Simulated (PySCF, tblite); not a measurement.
**C3H14FOPSi2, an adsorbate on a surface model (Si site with back bonds [SiH3], O, F): motion and NMR shifts**

Aim: the motion and NMR shifts of `O[SiH](F)[SiH3]` with `CP(C)C`.

Computed with tblite 0.8.0 and PySCF 2.14.0; each step states its level. No surroundings beyond the atoms listed, unless a continuum is named. Atoms count from 0, parts from 1.

7 further runs of the same task are left out: 7 set aside as unsound or not needed.

## Step 1: Starting point

22 atoms, charge 0, multiplicity 1; geometry: GFN2-xTB. Parts: 1 = atoms 0–8, `O[SiH](F)[SiH3]`, charge 0; 2 = atoms 9–21, `CP(C)C`, charge 0.

## Step 2: NMR shieldings: PBE0/pcSseg-1

What the job is given:

```
{"job": {"kind": "nmr", "xc": "PBE0", "basis": "pcSseg-1", "pop": false, "iso": false}, "charge": 0, "multiplicity": 1, "parts": [{"atoms": "0-8", "charge": 0, "multiplicity": 1}, {"atoms": "9-21", "charge": 0, "multiplicity": 1}]}
Si     0.639440    -0.625580     0.003620
Si    -1.528000     0.065960    -0.250640
O      1.529340     0.687020    -0.272830
F      0.949570    -1.087550     1.533310
H      1.156630    -1.792370    -0.708880
H     -1.693070     0.919000    -1.431330
H     -2.061830     0.819750     0.890280
H     -2.415170    -1.089730    -0.436150
H      2.481950     0.726550    -0.116750
C      5.597950     2.328530     1.002030
P      4.654440     0.755340     0.738490
C      3.963010     0.563150     2.444810
C      6.067950    -0.434150     0.881380
H      4.891110     3.148840     1.112190
H      6.217910     2.523000     0.128820
H      6.228230     2.271970     1.889400
H      3.242420     1.357670     2.630110
H      3.442070    -0.389670     2.515130
H      4.750800     0.604730     3.196420
H      6.689840    -0.361160    -0.008930
H      6.673040    -0.226580     1.763870
H      5.672250    -1.445990     0.943900
```

Level: GIAO PBE0/pcSseg-1 NMR shielding, non-relativistic, gas phase.

Started as:

```console
> OMP_NUM_THREADS=1 python cluster_run.py task.json out
```

One launch serves the whole session: the jobs run in the order shown.

Log:

```text
coarse grid: 18984 points
cycle   1  E = -1217.2597809536  dE =  3.287e-01  |g| = 9.393e-01  |ddm| = 3.992e+00
cycle   2  E = -1217.0690745117  dE =  1.907e-01  |g| = 1.399e+00  |ddm| = 1.810e+00
cycle   3  E = -1217.4191553743  dE = -3.501e-01  |g| = 1.076e-01  |ddm| = 1.219e+00
cycle   4  E = -1217.4211573369  dE = -2.002e-03  |g| = 5.074e-02  |ddm| = 1.189e-01
cycle   5  E = -1217.4216752733  dE = -5.179e-04  |g| = 1.101e-02  |ddm| = 4.030e-02
cycle   6  E = -1217.4216923806  dE = -1.711e-05  |g| = 4.203e-03  |ddm| = 1.048e-02
cycle   7  E = -1217.4216955903  dE = -3.210e-06  |g| = 5.160e-04  |ddm| = 3.321e-03
final grid: 167424 points
cycle   8  E = -1217.4828965632  dE = -3.868e-05  |g| = 9.793e-03  |ddm| = 3.616e-02
cycle   9  E = -1217.4828836596  dE =  1.290e-05  |g| = 1.250e-02  |ddm| = 1.570e-02
cycle  10  E = -1217.4829182146  dE = -3.456e-05  |g| = 1.144e-03  |ddm| = 9.266e-03
cycle  11  E = -1217.4829184497  dE = -2.350e-07  |g| = 2.341e-04  |ddm| = 9.831e-04
cycle  12  E = -1217.4829184598  dE = -1.011e-08  |g| = 5.921e-05  |ddm| = 2.444e-04
cycle  13  E = -1217.4829184605  dE = -7.656e-10  |g| = 2.021e-05  |ddm| = 8.434e-05
converged SCF energy = -1217.4829184605

GIAO shielding tensors (ppm)
atom      isotropic    diamagn.    paramagn.     s11        s22        s33       span
  0 Si     347.762     879.701    -531.939    315.658    346.339    381.288     65.630
  1 Si     472.500     882.081    -409.581    459.326    475.219    482.954     23.629
  2 O      246.304     394.237    -147.933    186.519    246.808    305.586    119.068
  3 F      327.734     473.840    -146.106    243.025    332.665    407.512    164.487
  4 H       26.171      30.700      -4.528     22.968     24.161     31.385      8.417
  5 H       28.447      30.508      -2.062     24.928     26.726     33.687      8.759
  6 H       28.299      30.722      -2.424     25.014     26.443     33.438      8.424
  7 H       28.597      30.155      -1.557     25.410     26.118     34.264      8.854
  8 H       25.804      30.408      -4.603     14.153     17.194     46.065     31.912
  9 C      167.794     255.731     -87.937    154.272    162.146    186.963     32.691
 10 P      403.411     970.029    -566.618    372.598    410.115    427.521     54.923
 11 C      167.166     257.258     -90.092    154.208    163.013    184.277     30.068
 12 C      167.638     255.950     -88.312    153.032    162.988    186.895     33.863
 13 H       30.489      32.470      -1.981     25.702     28.160     37.604     11.902
 14 H       30.502      29.457       1.045     26.144     27.359     38.003     11.859
 15 H       30.941      29.363       1.579     27.162     28.868     36.795      9.633
 16 H       30.494      35.858      -5.364     26.591     28.197     36.693     10.102
 17 H       30.102      35.483      -5.381     25.110     28.064     37.133     12.024
 18 H       30.989      32.418      -1.429     26.880     29.149     36.938     10.058
 19 H       30.473      29.615       0.858     26.123     27.284     38.013     11.889
 20 H       30.947      29.469       1.478     27.188     28.865     36.790      9.602
 21 H       30.470      32.363      -1.892     25.694     28.249     37.469     11.774
```

Run time: 72 s. Hardware: 1 thread of Intel Xeon Platinum 8259CL at 2.50GHz, shared host; peak memory 0.96 GiB.

The references, computed at this level on geometries of the same kind, shield at (ppm): $^{1}$H TMS 31.72, $^{13}$C TMS 186.9, $^{29}$Si TMS 349.2, $^{19}$F CFCl3 170.9, $^{17}$O H2O 336.1, $^{31}$P H3PO4 318.4. Their shielding less the atom's gives the shift. The references are single molecules in the gas phase, so shifts against H2O, NH3, PH3, H3PO4 or CFCl3 are not on the usual liquid scales and can be off by tens of ppm.

```
atoms                               environment  σ (ppm)  δ (ppm)
  C11                   carbon bonded to P, 3 H    167.2     19.8
  C12                   carbon bonded to P, 3 H    167.6     19.3
   C9                   carbon bonded to P, 3 H    167.8     19.1
   H8        hydrogen on an oxygen bonded to Si    25.80     5.91
   H4  hydrogen on a silicon bonded to F, O, Si    26.17     5.55
   H6        hydrogen on a silicon bonded to Si    28.30     3.42
   H5        hydrogen on a silicon bonded to Si    28.45     3.27
   H7        hydrogen on a silicon bonded to Si    28.60     3.12
  H17          hydrogen on a carbon bonded to P    30.10     1.61
  H21          hydrogen on a carbon bonded to P    30.47     1.25
  H19          hydrogen on a carbon bonded to P    30.47     1.24
  H13          hydrogen on a carbon bonded to P    30.49     1.23
  H16          hydrogen on a carbon bonded to P    30.49     1.22
  H14          hydrogen on a carbon bonded to P    30.50     1.22
  H15          hydrogen on a carbon bonded to P    30.94     0.78
  H20          hydrogen on a carbon bonded to P    30.95     0.77
  H18          hydrogen on a carbon bonded to P    30.99     0.73
  Si0             silicon bonded to F, O, Si, H    347.8      1.4
  Si1                 silicon bonded to Si, 3 H    472.5   -123.3
   O2                    oxygen bonded to Si, H    246.3     89.8
   F3                     fluorine bonded to Si    327.7   -156.8
  P10                  phosphorus bonded to 3 C    403.4    -85.0
```

## Step 3: Nuclear shieldings: PBE0/pcSseg-1

What the job is given:

```
{"job": {"kind": "nmr", "xc": "PBE0", "basis": "pcSseg-1", "pop": false, "iso": false}, "charge": 0, "multiplicity": 1, "parts": [{"atoms": "0-8", "charge": 0, "multiplicity": 1}, {"atoms": "9-21", "charge": 0, "multiplicity": 1}]}
Si     0.730890    -0.613230     0.029180
Si    -1.427570     0.099400    -0.239230
O      1.677570     0.666620    -0.181240
F      0.971720    -1.135740     1.553790
H      1.218450    -1.782810    -0.702600
H     -1.608060     0.945790    -1.421430
H     -1.974660     0.852320     0.895050
H     -2.308090    -1.061210    -0.422410
H      2.638450     0.673590     0.007670
C      5.546660     2.329560     0.981940
P      4.598640     0.756390     0.731530
C      3.914550     0.565250     2.441080
C      6.009850    -0.440810     0.852480
H      4.841950     3.153550     1.082980
H      6.171410     2.514250     0.109230
H      6.174090     2.279030     1.872110
H      3.192210     1.359820     2.624100
H      3.397550    -0.390290     2.515570
H      4.704360     0.611820     3.190850
H      6.628650    -0.357500    -0.040080
H      6.621880    -0.250300     1.734480
H      5.610450    -1.452660     0.902830
```

Method: GIAO PBE0/pcSseg-1 NMR shielding, non-relativistic, gas phase.

Log:

```text
coarse grid: 18984 points
cycle   1  E = -1217.2566141401  dE =  3.477e-01  |g| = 9.463e-01  |ddm| = 4.001e+00
cycle   2  E = -1217.0492454436  dE =  2.074e-01  |g| = 1.432e+00  |ddm| = 1.892e+00
cycle   3  E = -1217.4175917820  dE = -3.683e-01  |g| = 1.190e-01  |ddm| = 1.300e+00
cycle   4  E = -1217.4200614436  dE = -2.470e-03  |g| = 5.545e-02  |ddm| = 1.338e-01
cycle   5  E = -1217.4206546544  dE = -5.932e-04  |g| = 1.225e-02  |ddm| = 4.399e-02
cycle   6  E = -1217.4206763521  dE = -2.170e-05  |g| = 4.233e-03  |ddm| = 1.102e-02
cycle   7  E = -1217.4206797490  dE = -3.397e-06  |g| = 5.092e-04  |ddm| = 3.515e-03
final grid: 167424 points
cycle   8  E = -1217.4818367220  dE = -3.851e-05  |g| = 9.786e-03  |ddm| = 3.898e-02
cycle   9  E = -1217.4818233011  dE =  1.342e-05  |g| = 1.259e-02  |ddm| = 1.585e-02
cycle  10  E = -1217.4818581793  dE = -3.488e-05  |g| = 1.253e-03  |ddm| = 9.609e-03
cycle  11  E = -1217.4818584681  dE = -2.887e-07  |g| = 2.278e-04  |ddm| = 1.105e-03
cycle  12  E = -1217.4818584778  dE = -9.745e-09  |g| = 6.084e-05  |ddm| = 2.555e-04
cycle  13  E = -1217.4818584786  dE = -8.195e-10  |g| = 2.090e-05  |ddm| = 8.616e-05
converged SCF energy = -1217.4818584786

GIAO shielding tensors (ppm)
atom      isotropic    diamagn.    paramagn.     s11        s22        s33       span
  0 Si     350.257     879.649    -529.392    318.837    350.586    381.349     62.513
  1 Si     473.625     882.182    -408.557    460.393    476.375    484.106     23.713
  2 O      231.902     394.581    -162.679    167.298    234.816    293.593    126.295
  3 F      328.267     473.701    -145.434    243.674    331.456    409.671    165.996
  4 H       26.163      30.711      -4.548     22.973     24.179     31.335      8.362
  5 H       28.509      30.584      -2.075     25.029     26.696     33.801      8.772
  6 H       28.345      30.801      -2.456     25.047     26.482     33.507      8.461
  7 H       28.622      30.284      -1.661     25.442     26.164     34.261      8.818
  8 H       23.792      27.826      -4.034     10.838     13.604     46.933     36.095
  9 C      168.440     255.397     -86.957    155.612    162.589    187.119     31.507
 10 P      404.640     970.106    -565.466    369.700    413.232    430.987     61.287
 11 C      167.040     257.083     -90.043    153.957    163.431    183.731     29.774
 12 C      168.332     255.653     -87.321    154.625    163.327    187.044     32.419
 13 H       30.432      32.376      -1.944     25.588     28.121     37.586     11.998
 14 H       30.484      29.376       1.107     26.085     27.342     38.024     11.938
 15 H       30.878      29.166       1.712     27.003     28.829     36.801      9.798
 16 H       30.436      35.560      -5.123     26.506     28.265     36.537     10.031
 17 H       30.044      35.109      -5.064     24.971     28.138     37.024     12.053
 18 H       30.954      32.138      -1.184     26.810     29.066     36.987     10.178
 19 H       30.462      29.565       0.898     26.099     27.274     38.014     11.916
 20 H       30.883      29.258       1.624     27.039     28.787     36.822      9.783
 21 H       30.439      32.255      -1.817     25.599     28.271     37.446     11.847
```

Run time: 75 s. Hardware: 1 thread of Intel Xeon Platinum 8259CL at 2.50GHz, shared host; peak memory 0.98 GiB.

In short: δ C11 19.9, C12 18.6, C9 18.5, Si0 -1.1, H8 7.93, H4 5.55 ppm.

## Step 4: Nuclear shieldings: PBE0/pcSseg-1

What the job is given:

```
{"job": {"kind": "nmr", "xc": "PBE0", "basis": "pcSseg-1", "pop": false, "iso": false}, "charge": 0, "multiplicity": 1, "parts": [{"atoms": "0-8", "charge": 0, "multiplicity": 1}, {"atoms": "9-21", "charge": 0, "multiplicity": 1}]}
Si     0.836200    -0.600950     0.067320
Si    -1.311410     0.131660    -0.217620
O      1.805260     0.665330    -0.067710
F      1.034190    -1.193350     1.575500
H      1.320190    -1.753190    -0.696360
H     -1.471250     0.975050    -1.405130
H     -1.865580     0.895630     0.906030
H     -2.199900    -1.021950    -0.406120
H      2.791090     0.655750     0.124000
C      5.472630     2.325610     0.953140
P      4.537890     0.745180     0.718850
C      3.860500     0.560460     2.425370
C      5.945220    -0.455230     0.829880
H      4.760730     3.144300     1.045450
H      6.097570     2.504310     0.079810
H      6.097300     2.284640     1.845040
H      3.137630     1.355270     2.606290
H      3.345730    -0.395810     2.506180
H      4.654970     0.612430     3.169690
H      6.560960    -0.366460    -0.063690
H      6.557690    -0.272020     1.711910
H      5.539250    -1.464640     0.873580
```

With the program's defaults for keys left out, this is: GIAO PBE0/pcSseg-1 NMR shielding, non-relativistic, gas phase.

Log:

```text
coarse grid: 18984 points
cycle   1  E = -1217.2446330880  dE =  4.044e-01  |g| = 9.616e-01  |ddm| = 4.021e+00
cycle   2  E = -1217.0028688080  dE =  2.418e-01  |g| = 1.498e+00  |ddm| = 2.063e+00
cycle   3  E = -1217.4098609049  dE = -4.070e-01  |g| = 1.428e-01  |ddm| = 1.461e+00
cycle   4  E = -1217.4134981740  dE = -3.637e-03  |g| = 6.230e-02  |ddm| = 1.632e-01
cycle   5  E = -1217.4142036311  dE = -7.055e-04  |g| = 1.430e-02  |ddm| = 4.960e-02
cycle   6  E = -1217.4142351558  dE = -3.152e-05  |g| = 4.292e-03  |ddm| = 1.229e-02
cycle   7  E = -1217.4142388088  dE = -3.653e-06  |g| = 5.387e-04  |ddm| = 3.861e-03
final grid: 167424 points
cycle   8  E = -1217.4753937799  dE = -4.001e-05  |g| = 1.014e-02  |ddm| = 4.079e-02
cycle   9  E = -1217.4753772799  dE =  1.650e-05  |g| = 1.350e-02  |ddm| = 1.711e-02
cycle  10  E = -1217.4754163163  dE = -3.904e-05  |g| = 1.543e-03  |ddm| = 1.081e-02
cycle  11  E = -1217.4754167678  dE = -4.515e-07  |g| = 2.146e-04  |ddm| = 1.356e-03
cycle  12  E = -1217.4754167770  dE = -9.145e-09  |g| = 6.202e-05  |ddm| = 2.770e-04
cycle  13  E = -1217.4754167778  dE = -8.627e-10  |g| = 2.175e-05  |ddm| = 8.963e-05
converged SCF energy = -1217.4754167778

GIAO shielding tensors (ppm)
atom      isotropic    diamagn.    paramagn.     s11        s22        s33       span
  0 Si     353.713     879.686    -525.972    323.221    356.052    381.867     58.647
  1 Si     474.287     882.334    -408.047    461.317    476.702    484.842     23.526
  2 O      206.888     395.468    -188.580    131.349    212.927    276.388    145.039
  3 F      328.159     473.607    -145.449    243.943    330.502    410.030    166.087
  4 H       26.152      30.805      -4.653     22.998     24.215     31.242      8.244
  5 H       28.556      30.727      -2.171     25.098     26.742     33.827      8.729
  6 H       28.372      30.909      -2.537     25.078     26.519     33.519      8.440
  7 H       28.640      30.437      -1.797     25.452     26.182     34.286      8.834
  8 H       20.637      24.227      -3.590      5.978      8.457     47.477     41.499
  9 C      169.495     255.274     -85.780    157.462    163.642    187.380     29.919
 10 P      409.114     970.300    -561.186    368.459    421.184    437.699     69.240
 11 C      166.412     256.887     -90.475    152.560    163.900    182.776     30.215
 12 C      169.452     255.735     -86.283    156.522    164.531    187.304     30.782
 13 H       30.393      32.369      -1.977     25.504     28.125     37.549     12.045
 14 H       30.499      29.329       1.170     26.032     27.350     38.115     12.083
 15 H       30.853      29.015       1.838     26.859     28.853     36.847      9.988
 16 H       30.382      35.307      -4.925     26.445     28.365     36.338      9.893
 17 H       29.950      34.749      -4.799     24.765     28.166     36.920     12.155
 18 H       30.984      32.002      -1.018     26.829     29.065     37.059     10.230
 19 H       30.489      29.538       0.951     26.070     27.300     38.096     12.026
 20 H       30.868      29.140       1.728     26.908     28.790     36.906      9.999
 21 H       30.419      32.176      -1.757     25.519     28.327     37.411     11.892
```

Run time: 77 s. Hardware: 1 thread of Intel Xeon Platinum 8259CL at 2.50GHz, shared host; peak memory 1 GiB.

In short: δ C11 20.5, C12 17.5, C9 17.4, Si0 -4.6, H8 11.08, H4 5.57 ppm.

## Step 5: Nuclear shieldings: PBE0/pcSseg-1

What the job is given:

```
{"job": {"kind": "nmr", "xc": "PBE0", "basis": "pcSseg-1", "pop": false, "iso": false}, "charge": 0, "multiplicity": 1, "parts": [{"atoms": "0-8", "charge": 0, "multiplicity": 1}, {"atoms": "9-21", "charge": 0, "multiplicity": 1}]}
Si     0.927750    -0.562800     0.088310
Si    -1.220010     0.162610    -0.195830
O      1.930170     0.669980     0.011920
F      1.086370    -1.222140     1.579050
H      1.389120    -1.707480    -0.704560
H     -1.382240     0.999830    -1.388870
H     -1.785960     0.930720     0.920750
H     -2.097970    -1.000260    -0.383980
H      2.979830     0.645370     0.198270
C      5.397500     2.321310     0.922920
P      4.492930     0.722140     0.724190
C      3.822460     0.548020     2.425460
C      5.904310    -0.473650     0.821510
H      4.671920     3.128780     0.997650
H      6.017180     2.493410     0.045530
H      6.020920     2.306510     1.815890
H      3.096180     1.340300     2.602940
H      3.304660    -0.405560     2.515250
H      4.617510     0.605580     3.168530
H      6.510190    -0.380420    -0.077090
H      6.521150    -0.296690     1.700370
H      5.497080    -1.481980     0.859370
```

Level: GIAO PBE0/pcSseg-1 NMR shielding, non-relativistic, gas phase.

Log:

```text
coarse grid: 18984 points
cycle   1  E = -1217.2150728201  dE =  4.843e-01  |g| = 9.938e-01  |ddm| = 4.051e+00
cycle   2  E = -1216.8853167402  dE =  3.298e-01  |g| = 1.647e+00  |ddm| = 2.485e+00
cycle   3  E = -1217.3893705482  dE = -5.041e-01  |g| = 1.951e-01  |ddm| = 1.861e+00
cycle   4  E = -1217.3963734832  dE = -7.003e-03  |g| = 7.412e-02  |ddm| = 2.311e-01
cycle   5  E = -1217.3972898029  dE = -9.163e-04  |g| = 1.789e-02  |ddm| = 5.852e-02
cycle   6  E = -1217.3973440927  dE = -5.429e-05  |g| = 4.580e-03  |ddm| = 1.494e-02
cycle   7  E = -1217.3973484218  dE = -4.329e-06  |g| = 6.438e-04  |ddm| = 4.600e-03
final grid: 167424 points
cycle   8  E = -1217.4593212969  dE = -3.688e-05  |g| = 1.121e-02  |ddm| = 3.839e-02
cycle   9  E = -1217.4592936703  dE =  2.763e-05  |g| = 1.621e-02  |ddm| = 2.194e-02
cycle  10  E = -1217.4593476040  dE = -5.393e-05  |g| = 2.078e-03  |ddm| = 1.477e-02
cycle  11  E = -1217.4593484559  dE = -8.519e-07  |g| = 1.833e-04  |ddm| = 1.791e-03
cycle  12  E = -1217.4593484636  dE = -7.643e-09  |g| = 5.994e-05  |ddm| = 3.219e-04
cycle  13  E = -1217.4593484644  dE = -8.458e-10  |g| = 2.145e-05  |ddm| = 9.627e-05
converged SCF energy = -1217.4593484644

GIAO shielding tensors (ppm)
atom      isotropic    diamagn.    paramagn.     s11        s22        s33       span
  0 Si     359.391     879.837    -520.446    329.755    365.659    382.758     53.003
  1 Si     475.250     882.528    -407.278    463.035    477.335    485.381     22.346
  2 O      167.042     397.081    -230.039     71.681    171.553    257.892    186.211
  3 F      327.462     473.887    -146.426    242.710    328.979    410.695    167.985
  4 H       26.126      31.022      -4.896     23.007     24.255     31.117      8.110
  5 H       28.609      30.913      -2.304     25.203     26.780     33.845      8.642
  6 H       28.409      31.065      -2.656     25.144     26.555     33.527      8.383
  7 H       28.645      30.639      -1.994     25.468     26.217     34.249      8.782
  8 H       15.705      19.480      -3.775     -1.016      1.019     47.112     48.127
  9 C      171.295     254.919     -83.623    160.627    165.224    188.035     27.408
 10 P      415.121     970.260    -555.139    363.471    435.109    446.783     83.312
 11 C      165.937     256.744     -90.807    151.021    164.520    182.269     31.248
 12 C      171.284     255.752     -84.467    159.338    166.525    187.990     28.652
 13 H       30.349      32.399      -2.050     25.438     28.122     37.486     12.048
 14 H       30.542      29.102       1.439     26.003     27.400     38.223     12.220
 15 H       30.787      28.562       2.225     26.609     28.859     36.892     10.282
 16 H       30.290      35.165      -4.875     26.440     28.336     36.093      9.653
 17 H       29.805      34.509      -4.704     24.599     28.053     36.764     12.165
 18 H       31.033      31.698      -0.666     26.838     29.069     37.191     10.353
 19 H       30.545      29.333       1.212     26.053     27.374     38.209     12.157
 20 H       30.812      28.732       2.080     26.668     28.767     37.002     10.334
 21 H       30.392      32.063      -1.671     25.450     28.356     37.370     11.921
```

Wall time 75 s (1 thread of Intel Xeon Platinum 8259CL at 2.50GHz, shared host); peak memory 1.1 GiB.

In short: δ C11 21.0, C12 15.6, C9 15.6, Si0 -10.2, H8 16.01, H4 5.59 ppm.

(Continued in part 2 of 2.)
